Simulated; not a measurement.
# SrP4: a trial structure relaxed

The task: take a trial cell of SrP4 to zero force and stress.

Computed with an electronic-structure code (DFT PBE, scalar-relativistic, plane waves, PAW, unless a step's input says otherwise).

2 further runs of the same task are left out: 1 that didn't finish, 1 set aside as unsound or not needed.

## Step 1: The starting structure

It takes space group Pm-3m (No. 221, cubic). Conventional cell: a = 5.078 Å, b = 5.078 Å, c = 5.078 Å, α = 90.00°, β = 90.00°, γ = 90.00°. Sr (site symmetry m-3m) has 6 P at 2.54 Å as nearest neighbours. Around P (site symmetry 4/mmm) lie 2 Sr at 2.54 Å. P (site symmetry m-3m) has 12 P at 3.59 Å as nearest neighbours.

Coordinates:

```
CELL_PARAMETERS angstrom
5.07847 0.00000 0.00000
0.00000 5.07847 0.00000
0.00000 0.00000 5.07847
ATOMIC_POSITIONS crystal
Sr 0.50000 0.50000 0.50000
P 0.00000 0.50000 0.50000
P 0.50000 0.00000 0.50000
P 0.50000 0.50000 0.00000
P 0.00000 0.00000 0.00000
```

The cell is invented: random cell by space group and Wyckoff sites (Pm-3m, No. 221). Its size is a rough estimate.

## Step 2: The guess as it stands, on a coarse mesh

File input.yaml:

```yaml
crystal:
  lattice:
    - [5.07847028, 0.0, 0.0]
    - [0.0, 5.07847028, 0.0]
    - [0.0, 0.0, 5.07847028]
  atoms:
    - { symbol: Sr, position: [0.5, 0.5, 0.5] }
    - { symbol: P, position: [0.0, 0.5, 0.5] }
    - { symbol: P, position: [0.5, 0.0, 0.5] }
    - { symbol: P, position: [0.5, 0.5, 0.0] }
    - { symbol: P, position: [0.0, 0.0, 0.0] }
basis:
  ecutwfc: 420
kpoints:
  mp_grid: { grid: [4, 4, 4] }
hamiltonian:
  xc: pbe
scf:
  occupations: { method: gaussian, width: 0.1 }
  lower_state_search: "off"
output:
  forces: true
  stress: true
  eigenvalues: true
```

The run is started by

```
$ dft run input.yaml --threads 1 --pin off --max-ram 2560MiB --backend cpu --events-out ev --progress --plain --runs-dir out
```

The log of the run, shortened:

```text
[...]
SCF converged after 6 iterations
Free energy (F): -6557.529951 eV
[...]
E sigma→0 (E₀):  -6557.522949 eV
Entropy (-TS):   -0.014003 eV (-2.801 meV/atom)
Fermi energy:    4.708890 eV
[...]
--- Forces (eV/Å), atoms counted from 1 ---
  atom   1  Sr     0.00000000    -0.00000000     0.00000000
  atom   2  P      0.00000000     0.00000000    -0.00000000
  atom   3  P      0.00000000    -0.00000000     0.00000000
  atom   4  P      0.00000000    -0.00000000     0.00000000
  atom   5  P     -0.00000000    -0.00000000     0.00000000
[...]
--- Stress (GPa, compression-positive) ---
        6.310371       0.000000       0.000000
       -0.000000       6.310371       0.000000
        0.000000      -0.000000       6.310371
  P = ⅓ Tr σ = 6.3104 GPa (63.104 kbar)
--- Band table (eV; the first three rows and the last of 10) ---
  k-point 0: bands = ["-28.1496", "-10.8129", "-10.8129", "-10.8129", "-5.8750", "-4.2263", "-4.2263", "-3.7682", "2.4432", "2.4432", "2.4432", "4.7232", "4.7232", "4.7232", "5.5155", "5.5155", "5.5155", "6.6212", "6.6212", "6.6212"]
[...]
```

Wall time 1.4 s (1 thread of AMD EPYC 7B13 (Zen 3), shared host); peak memory 0.4 GiB.

From the probe: pressure 6.3 GPa, largest force 0.00 eV/Å, gap on this mesh none (metal). A guess like this is first relaxed loosely on the coarse mesh.

## Step 3: A loose first relaxation

Edit input.yaml of step 2 so:

```diff
@@ -24 +24,6 @@
   eigenvalues: true
+relax:
+  adjacent_minimum: "off"
+  f_tol: 0.04
+  max_steps: 70
+  cell: { stress_tol: 0.4 }
```

The run is started by

```
$ dft run input.yaml --threads 1 --pin off --max-ram 2560MiB --backend cpu --events-out ev --progress --plain --runs-dir out
```

The log of the run:

```text
Warning: RAYON_NUM_THREADS=1 ignored (pool sized by the plan → 1); use --threads N
Engine: dft, x86_64-unknown-linux-gnu
Pseudopotentials: kind: paw
Pseudopotential: Sr, paw, valence charge 10, recommended cutoff 420 eV (normal), Sr.paw
Pseudopotential: P, paw, valence charge 5, recommended cutoff 420 eV (normal), P.paw
Functional definition: PBE
  parameter kappa = 0.804
  parameter beta = 0.06672455060314922
  exchange = pbe_x(kappa = kappa, mu = beta*pi^2/3)
  correlation = pbe_c(beta = beta)
Crystal: 5 atoms, lattice volume = 130.978 Å³
Basis set: ecut = 420 eV, 2553 PW (Γ), exchange–correlation on 72×72×72 points (8 copies of the dense FFT grid, shifted against one another)
Bands: 20, of which v1, the nominal top of the filled ones, is band 15 counted from 1 (14 counted from 0)
Symmetry: 48 space group operations
Space group: Pm-3m (ITA 221), of the structure as read, at distance tolerance 5.1e-5 Å
k-points: 10 of 64
Non-local potential: Sr, projectors of the file, l = 0: 3, l = 1: 2, l = 2: 2
Non-local potential: P, projectors of the file, l = 0: 2, l = 1: 2, l = 2: 2
PAW form: soft (Blöchl's): semilocal exchange-correlation on the pseudo side does not see the compensation charge
PAW one-centre angular grid: Sr, 110 points (default); XC on 64 Gauss nodes
PAW one-centre angular grid: P, 110 points (default); XC on 64 Gauss nodes
Initial density: superposition of atomic densities (neutral atoms: chi_scale 0, normalization atom), corrected by the library's trained network
Initial wavefunctions: pseudopotential atomic-orbital guess
Functional: x = pbe(κ = 0.804, μ = 0.2195149727645171), c = pbe(β = 0.06672455060314922)
SCF iter   1: F=—  HF=-6557.551567 eV  |F-HF|=—  |Δ(HF+E_count)|=         —  Δρ=6.92e-3  dr2=2.09e-1  ethr=1.77e-3  ⟨swp⟩=9.0  Hψ=1383  notcnv=0
preconditioner: auto → Resta (q_TF=auto, 2.134 Å⁻¹)  ε∞=6.3  [insulator: Δε(μ)=0.156 eV  Ē_g=7.448 eV  σ=0.100 eV  W_gap=0.56  n_scr=18 (ndim 8)  ℏωp=17.2 eV  f_vac=0.000  D(μ)=2.78/eV (n_scr^D=18)  ε∞_Penn≈6.3]
SCF iter   2: F=—  HF=-6557.534334 eV  |F-HF|=—  |Δ(HF+E_count)|=   1.72e-2  Δρ=3.38e-3  dr2=4.73e-2  ethr=6.98e-4  ⟨swp⟩=1.8  Hψ=305  notcnv=0  defer=2
SCF iter   3: F=—  HF=-6557.529895 eV  |F-HF|=—  |Δ(HF+E_count)|=   4.44e-3  Δρ=2.80e-4  dr2=1.04e-4  ethr=1.58e-4  ⟨swp⟩=1.5  Hψ=213  notcnv=0  defer=2
SCF iter   4: F=—  HF=-6557.529917 eV  |F-HF|=—  |Δ(HF+E_count)|=   2.23e-5  Δρ=1.05e-4  dr2=1.66e-5  ethr=3.45e-7  ⟨swp⟩=3.1  Hψ=372  notcnv=0  defer=2
SCF iter   5: F=—  HF=-6557.529950 eV  |F-HF|=—  |Δ(HF+E_count)|=   3.25e-5  Δρ=2.58e-5  dr2=2.04e-6  ethr=5.53e-8  ⟨swp⟩=2.0  Hψ=307  notcnv=0  defer=2
SCF iter   6: F=-6557.529951 eV  HF=-6557.529951 eV  |F-HF|=5.11e-8  |Δ(HF+E_count)|=   8.89e-7  Δρ=7.50e-6  dr2=8.83e-8  ethr=3.33e-10  ⟨swp⟩=9.1  Hψ=1245  notcnv=0
SCF 1 converged in 6 iterations: F = -6557.529951 eV  dr2 = 8.83e-8
relax step   1: F+E_penalty+E_count = -6557.52995063 eV  Δ(F+E_penalty+E_count) = +0.000e0 eV  max|allowed force component| = 5.233e-30 eV/Å  Δτ_max = 0.0000 Å  P = +6.310 GPa  Ω = 130.978 Å³  (6 SCF iters, dr2 threshold 1.00e-7 eV, accepted)
Crystal: 5 atoms, lattice volume = 148.085 Å³
Basis set: ecut = 420 eV, 2945 PW (Γ), exchange–correlation on 72×72×72 points (8 copies of the dense FFT grid, shifted against one another)
Initial density: handed on by an earlier stage of this run
Initial wavefunctions: those handed on with the density
SCF iter   1: F=—  HF=-6558.111760 eV  |F-HF|=—  |Δ(HF+E_count)|=         —  Δρ=1.61e-2  dr2=1.83e0  ethr=3.10e-3  ⟨swp⟩=6.7  Hψ=1005  notcnv=0
preconditioner: auto → Kerker (q_TF=auto, 2.091 Å⁻¹)  [metal: Δε(μ)=0.066 eV  Ē_g=7.022 eV  σ=0.100 eV  W_gap=0.33  n_scr=26 (ndim 8)  ℏωp=16.1 eV  f_vac=0.000  D(μ)=5.30/eV (n_scr^D=32)]
SCF iter   2: F=—  HF=-6557.977155 eV  |F-HF|=—  |Δ(HF+E_count)|=   1.35e-1  Δρ=8.51e-3  dr2=5.35e-1  ethr=3.10e-3  ⟨swp⟩=1.1  Hψ=281  notcnv=0
preconditioner: auto → Resta (q_TF=auto, 2.091 Å⁻¹)  ε∞=6.2  [insulator: Δε(μ)=0.168 eV  Ē_g=7.071 eV  σ=0.100 eV  W_gap=0.62  n_scr=26 (ndim 8)  ℏωp=16.1 eV  f_vac=0.000  D(μ)=3.24/eV (n_scr^D=18)  ε∞_Penn≈6.2]
SCF iter   3: F=—  HF=-6557.917011 eV  |F-HF|=—  |Δ(HF+E_count)|=   6.01e-2  Δρ=9.12e-4  dr2=4.02e-3  ethr=1.78e-3  ⟨swp⟩=1.2  Hψ=201  notcnv=0
SCF iter   4: F=—  HF=-6557.915809 eV  |F-HF|=—  |Δ(HF+E_count)|=   1.20e-3  Δρ=4.89e-4  dr2=4.85e-4  ethr=1.34e-5  ⟨swp⟩=3.2  Hψ=388  notcnv=0  defer=2
SCF iter   5: F=—  HF=-6557.915937 eV  |F-HF|=—  |Δ(HF+E_count)|=   1.28e-4  Δρ=1.94e-4  dr2=7.83e-5  ethr=1.62e-6  ⟨swp⟩=1.5  Hψ=214  notcnv=0  defer=2
SCF iter   6: F=—  HF=-6557.915957 eV  |F-HF|=—  |Δ(HF+E_count)|=   2.03e-5  Δρ=2.80e-5  dr2=1.51e-6  ethr=2.61e-7  ⟨swp⟩=2.0  Hψ=240  notcnv=0  defer=2
SCF iter   7: F=-6557.915959 eV  HF=-6557.915959 eV  |F-HF|=2.01e-8  |Δ(HF+E_count)|=   1.64e-6  Δρ=8.09e-6  dr2=1.22e-7  ethr=1.67e-9  ⟨swp⟩=9.7  Hψ=1122  notcnv=0
SCF 2 converged in 7 iterations: F = -6557.915959 eV  dr2 = 1.22e-7
relax step   2: F+E_penalty+E_count = -6557.91595898 eV  Δ(F+E_penalty+E_count) = -3.860e-1 eV  max|allowed force component| = 3.232e-29 eV/Å  Δτ_max = 0.0000 Å  P = +1.410 GPa  Ω = 148.085 Å³  energy of the carried Pulay correction = -1.079e-3 eV  (7 SCF iters, dr2 threshold 5.00e-7 eV, accepted)
Crystal: 5 atoms, lattice volume = 153.859 Å³
Basis set: ecut = 420 eV, 2969 PW (Γ), exchange–correlation on 72×72×72 points (8 copies of the dense FFT grid, shifted against one another)
iter 1 solved again at ethr=5.76e-4 eV; its pass at ethr=3.10e-3 eV (dr2=1.73e-1 eV) is discarded
SCF iter   1: F=—  HF=-6557.964083 eV  |F-HF|=—  |Δ(HF+E_count)|=         —  Δρ=4.78e-3  dr2=1.71e-1  ethr=5.76e-4  ⟨swp⟩=1.2  Hψ=1208  notcnv=0
preconditioner: auto → Resta (q_TF=auto, 2.078 Å⁻¹)  ε∞=6.1  [insulator: Δε(μ)=0.192 eV  Ē_g=7.034 eV  σ=0.100 eV  W_gap=0.72  n_scr=26 (ndim 8)  ℏωp=15.8 eV  f_vac=0.000  D(μ)=3.69/eV (n_scr^D=26)  ε∞_Penn≈6.1]
SCF iter   2: F=—  HF=-6557.949840 eV  |F-HF|=—  |Δ(HF+E_count)|=   1.42e-2  Δρ=2.29e-3  dr2=3.87e-2  ethr=5.70e-4  ⟨swp⟩=1.3  Hψ=203  notcnv=0
SCF iter   3: F=—  HF=-6557.945679 eV  |F-HF|=—  |Δ(HF+E_count)|=   4.16e-3  Δρ=2.48e-4  dr2=8.32e-5  ethr=1.29e-4  ⟨swp⟩=1.6  Hψ=213  notcnv=0
SCF iter   4: F=—  HF=-6557.945815 eV  |F-HF|=—  |Δ(HF+E_count)|=   1.36e-4  Δρ=7.68e-5  dr2=1.18e-5  ethr=2.77e-7  ⟨swp⟩=3.4  Hψ=426  notcnv=0
SCF iter   5: F=—  HF=-6557.945819 eV  |F-HF|=—  |Δ(HF+E_count)|=   3.58e-6  Δρ=2.10e-5  dr2=8.83e-7  ethr=3.92e-8  ⟨swp⟩=2.2  Hψ=323  notcnv=0
SCF iter   6: F=-6557.945820 eV  HF=-6557.945820 eV  |F-HF|=9.50e-8  |Δ(HF+E_count)|=   8.33e-7  Δρ=4.88e-6  dr2=6.08e-8  ethr=1.67e-9  ⟨swp⟩=7.9  Hψ=971  notcnv=0
SCF 3 converged in 6 iterations: F = -6557.945820 eV  dr2 = 6.08e-8
relax step   3: F+E_penalty+E_count = -6557.94581981 eV  Δ(F+E_penalty+E_count) = -2.986e-2 eV  max|allowed force component| = 6.048e-29 eV/Å  Δτ_max = 0.0000 Å  P = +0.303 GPa  Ω = 153.859 Å³  energy of the carried Pulay correction = -1.414e-3 eV  (6 SCF iters, dr2 threshold 5.00e-7 eV, accepted)
Initial wavefunctions: pseudopotential atomic-orbital guess (no wavefunctions were taken with the density)
iter 1 solved again at ethr=1.74e-6 eV; its pass at ethr=3.10e-3 eV (dr2=5.22e-4 eV) is discarded
SCF iter   1: F=—  HF=-6557.951502 eV  |F-HF|=—  |Δ(HF+E_count)|=         —  Δρ=1.31e-4  dr2=2.78e-6  ethr=1.74e-6  ⟨swp⟩=4.2  Hψ=1988  notcnv=0
eigensolver tolerance schedule: the retry pair's looser diagonalisation over-reported the residual by 186.64 of it (diagonalisation noise at 0.12 of the residual, at the tolerance the schedule requests for it); recorded, not acted on — ethr = c·dr2/N_el stays at c = 1.0e-1
preconditioner: auto → Resta (q_TF=auto, 2.078 Å⁻¹)  ε∞=6.0  [insulator: Δε(μ)=0.226 eV  Ē_g=7.082 eV  σ=0.100 eV  W_gap=0.70  n_scr=26 (ndim 8)  ℏωp=15.8 eV  f_vac=0.000  D(μ)=3.75/eV (n_scr^D=26)  ε∞_Penn≈6.0]
SCF iter   2: F=—  HF=-6557.951583 eV  |F-HF|=—  |Δ(HF+E_count)|=   8.02e-5  Δρ=6.97e-5  dr2=8.05e-7  ethr=9.27e-9  ⟨swp⟩=3.2  Hψ=447  notcnv=0
SCF iter   3: F=—  HF=-6557.951592 eV  |F-HF|=—  |Δ(HF+E_count)|=   9.62e-6  Δρ=2.32e-6  dr2=8.01e-9  ethr=2.68e-9  ⟨swp⟩=2.4  Hψ=375  notcnv=0
iter 4 did not close the SCF: its close was put off for the readings that it lacked (scf_convergence_deferred on its scf_iter line)
SCF iter   4: F=-6557.951592 eV  HF=-6557.951592 eV  |F-HF|=9.48e-10  |Δ(HF+E_count)|=   6.56e-9  Δρ=5.84e-7  dr2=9.46e-10  ethr=2.67e-11  ⟨swp⟩=2.5  Hψ=370  notcnv=0
iter 5 did not close the SCF: its close was put off for the readings that it lacked (scf_convergence_deferred on its scf_iter line)
SCF iter   5: F=-6557.951592 eV  HF=-6557.951592 eV  |F-HF|=1.45e-10  |Δ(HF+E_count)|=   1.02e-9  Δρ=2.40e-7  dr2=1.22e-10  ethr=3.15e-12  ⟨swp⟩=2.4  Hψ=286  notcnv=0
SCF iter   6: F=-6557.951592 eV  HF=-6557.951592 eV  |F-HF|=9.09e-13  |Δ(HF+E_count)|=  1.75e-10  Δρ=6.07e-8  dr2=3.57e-12  ethr=1.00e-12  ⟨swp⟩=4.0  Hψ=878  notcnv=0
SCF 4 converged in 6 iterations: F = -6557.951592 eV  dr2 = 3.57e-12
relax step   4: F+E_penalty+E_count = -6557.95159225 eV  Δ(F+E_penalty+E_count) = -5.772e-3 eV  max|allowed force component| = 5.107e-29 eV/Å  Δτ_max = 0.0000 Å  P = +0.381 GPa  Ω = 153.859 Å³  stress off target by 3.81e-1 GPa  SCF on the basis re-selected at this cell (its energy is not comparable with the rows above)  (6 SCF iters)
basis re-selected at this cell: Δ(F+E_penalty+E_count) = -5.772e-3 eV, ΔP = +0.078 GPa vs the last step (what re-selecting the basis moved, of the pressure what is left beyond the Pulay correction that the steps carried, after the strain that the cell walked since its last selection, with what the two solves' SCF thresholds leave and, on support functions, any second-order correction that the steps lacked; it is no measure of the basis error at this ecutwfc). This SCF's stress stands 3.81e-1 GPa from its target on what of the cell is left free (relax.cell.stress_tol is 4.00e-1 GPa) and its largest allowed force component is 5.11e-29 eV/Å (relax.f_tol is 4.00e-2 eV/Å): within both
SCF converged after 6 iterations
Free energy (F): -6557.951592 eV
Harris-Foulkes:  -6557.951592 eV  (|F-HF|=9.09e-13)
Internal energy: -6557.932856 eV  (E = F + TS)
E sigma→0 (E₀):  -6557.942224 eV
Entropy (-TS):   -0.018736 eV (-3.747 meV/atom)
Fermi energy:    3.230165 eV
--- Per-component energies (eV) ---
  E_band       = -149.947059
  E_kinetic    = 509.744983
  E_local      = -1228.998546  (includes V_loc(G=0)·N_el)
  E_nonlocal   = 338.566465
  E_hartree    = 344.784159
  E_xc         = -406.566036
  E_vxc        = -388.322763  (∫ρ·V_xc dr)
  E_paw        = -4971.778100  (= ΣΔE_a)
  E_vpaw       = -70.505538  (= ΣTr[D̂ρ^β])
  E_aug_tail   = 0.000013  (compensation charges beyond the density's cutoff)
  E_ewald      = -1143.685794
  E_smearing   = -0.018736  (= −TS)
  E_closure    = 0.000000  (closes the sum)
  Σ components = -6557.951592   (vs F -6557.951592, Δ=0.00e0)
--- Forces (eV/Å), atoms counted from 1 ---
  atom   1  Sr    -0.00000000    -0.00000000    -0.00000000
  atom   2  P      0.00000000    -0.00000000    -0.00000000
  atom   3  P      0.00000000     0.00000000    -0.00000000
  atom   4  P     -0.00000000     0.00000000     0.00000000
  atom   5  P      0.00000000    -0.00000000     0.00000000
  max |Σ_I F_I| component: 6.02e-29 eV/Å
--- Stress (GPa, compression-positive) ---
        0.380538       0.000000      -0.000000
        0.000000       0.380538       0.000000
       -0.000000       0.000000       0.380538
  P = ⅓ Tr σ = 0.3805 GPa (3.805 kbar)
--- Band table (eV; the first three rows and the last of 10) ---
  k-point 0: bands = ["-29.7126", "-12.1504", "-12.1504", "-12.1504", "-6.8280", "-5.5511", "-5.5511", "-5.3506", "1.3160", "1.3160", "1.3160", "3.2681", "3.2681", "3.2681", "3.6399", "3.6399", "3.6399", "4.6522", "4.6522", "4.6522"]
  k-point 1: bands = ["-29.7120", "-12.2265", "-12.1488", "-12.1488", "-6.5995", "-5.6308", "-5.5401", "-5.2046", "1.4534", "1.4534", "1.5092", "2.8683", "2.8683", "2.8716", "3.0422", "3.6143", "3.6143", "3.7448", "4.3886", "4.3886"]
  k-point 2: bands = ["-29.7115", "-12.2987", "-12.1472", "-12.1472", "-6.1832", "-6.0274", "-5.5290", "-4.8890", "1.5254", "1.6743", "1.6743", "2.4155", "2.4155", "2.6490", "2.7414", "2.8448", "3.7014", "3.7014", "4.1102", "4.1102"]
  k-point 9: bands = ["-29.7094", "-12.2898", "-12.2898", "-12.2898", "-5.8004", "-5.0546", "-5.0546", "-5.0546", "0.3609", "0.3609", "0.3609", "0.6748", "2.0292", "2.0292", "3.9752", "3.9752", "3.9752", "4.3574", "4.3574", "4.3574"]
--- Relaxed structure (3 steps of the walk, 3 accepted, 1 SCFs on fresh bases) ---
  F+E_penalty+E_count = -6557.95159225 eV   max|allowed force component| = 5.107e-29 eV/Å   (the final SCF, on the basis selected at the relaxed cell)
  cell:  # Å, volume = 153.8593 Å³
    - [5.3584749471202295, -1.5407439555097887e-33, -7.703719777548943e-34]
    - [-2.0543252740130515e-33, 5.3584749471202295, 1.925929944387236e-34]
    - [-1.2839532962581571e-33, 1.925929944387236e-34, 5.3584749471202295]
  atoms:
    - { symbol: Sr, position: [0.49999999999999994, 0.49999999999999994, 0.49999999999999994] }
    - { symbol: P, position: [-6.320571084623427e-36, 0.49999999999999994, 0.49999999999999994] }
    - { symbol: P, position: [0.49999999999999994, -1.1060999398573758e-36, 0.49999999999999994] }
    - { symbol: P, position: [0.49999999999999994, 0.49999999999999994, -5.135464006370159e-37] }
    - { symbol: P, position: [1.580142771640176e-36, 4.740428314700936e-37, -3.1602855425054514e-37] }
```

Run time: 5.9 s. Hardware: 1 thread of AMD EPYC 7B13 (Zen 3), shared host; peak memory 0.43 GiB.

Step by step:

| step | energy from step 1 (eV/cell) | largest force component (eV/Å) | pressure (GPa) | volume (Å³) |
| --- | --- | --- | --- | --- |
| 1 | 0.0000 | 0.0000 | 6.31 | 130.98 |
| 2 | -0.3860 | 0.0000 | 1.41 | 148.09 |
| 3 | -0.4159 | 0.0000 | 0.30 | 153.86 |
| 4 | -0.4216 | 0.0000 | 0.38 | 153.86 |

Step 1 is the start. Step 4 repeats the geometry before it on a plane-wave basis chosen anew for that cell, so its energy need not be comparable with the rows above.

|  | before | after | change |
| --- | --- | --- | --- |
| a (Å) | 5.078 | 5.358 | +5.5 % |
| b (Å) | 5.078 | 5.358 | +5.5 % |
| c (Å) | 5.078 | 5.358 | +5.5 % |
| volume (Å³/atom) | 26.20 | 30.77 | +17.5 % |
| shortest distance (Å) | 2.539 | 2.679 | +5.5 % |
| space group (0.01 Å) | Pm-3m | Pm-3m | same |

The run keeps the 48 symmetry operations of the start, so it could not have lowered the symmetry.

## Step 4: Final relaxation

The end of the coarse run is made exact in the group found at a tolerance of 0.06 Å and reduced to its primitive cell.

File input.yaml:

```yaml
crystal:
  lattice:
    - [5.3584749471, 0.0, 0.0]
    - [0.0, 5.3584749471, 0.0]
    - [0.0, 0.0, 5.3584749471]
  atoms:
    - { symbol: Sr, position: [0.5, 0.5, 0.5] }
    - { symbol: P, position: [0.0, 0.5, 0.5] }
    - { symbol: P, position: [0.5, 0.0, 0.5] }
    - { symbol: P, position: [0.5, 0.5, 0.0] }
    - { symbol: P, position: [0.0, 0.0, 0.0] }
basis:
  ecutwfc: 420
kpoints:
  mp_grid: { grid: [8, 8, 8] }
hamiltonian:
  xc: pbe
scf:
  occupations: { method: gaussian, width: 0.1 }
output:
  forces: true
  stress: true
  eigenvalues: true
relax:
  adjacent_minimum: "off"
  f_tol: 0.01
  max_steps: 80
  cell: { stress_tol: 0.05 }
```

The run is started by

```
$ dft run input.yaml --threads 1 --pin off --max-ram 2560MiB --backend cpu --events-out ev --progress --plain --runs-dir out
```

The log of the run, shortened:

```text
Warning: RAYON_NUM_THREADS=1 ignored (pool sized by the plan → 1); use --threads N
[...]
[... 4 set-up lines as earlier in the session ...]
[...]
Crystal: 5 atoms, lattice volume = 153.859 Å³
[...]
  cell:  # Å, volume = 156.2475 Å³
    - [5.386057795261406, 3.831798118520438e-34, -1.925929944387236e-34]
    - [-6.43982825154482e-34, 5.386057795261406, 0.0]
    - [-1.925929944387236e-34, 0.0, 5.386057795261406]
  atoms:
    - { symbol: Sr, position: [0.5, 0.5, 0.5] }
    - { symbol: P, position: [-8.685924157222636e-36, 0.5, 0.5] }
    - { symbol: P, position: [0.5, -6.364685804944755e-37, 0.5] }
    - { symbol: P, position: [0.5, 0.5, -7.48786565290813e-38] }
    - { symbol: P, position: [-1.198058504436987e-36, -7.48786565263583e-38, 6.739079087644651e-37] }
```

Wall time 19 s (1 thread of AMD EPYC 7B13 (Zen 3), shared host); peak memory 0.48 GiB.

The steps of the relaxation:

```csv
step,energy from step 1 (eV/cell),largest force component (eV/Å),pressure (GPa),volume (Å³)
1,0.0000,0.0000,0.34,153.86
2,-0.0019,0.0000,0.16,155.14
3,-0.0024,0.0000,0.00,156.25
4,-0.0025,0.0000,0.01,156.25
```

Step 1 is the start. Step 4 repeats the geometry before it on a plane-wave basis chosen anew for that cell, so its energy need not be comparable with the rows above.

|  | before | after | change |
| --- | --- | --- | --- |
| a (Å) | 5.358 | 5.386 | +0.5 % |
| b (Å) | 5.358 | 5.386 | +0.5 % |
| c (Å) | 5.358 | 5.386 | +0.5 % |
| volume (Å³/atom) | 30.77 | 31.25 | +1.6 % |
| shortest distance (Å) | 2.679 | 2.693 | +0.5 % |
| space group (0.01 Å) | Pm-3m | Pm-3m | same |

The run keeps the 48 symmetry operations of the start, so it could not have lowered the symmetry.

[end of part 1 of 3]
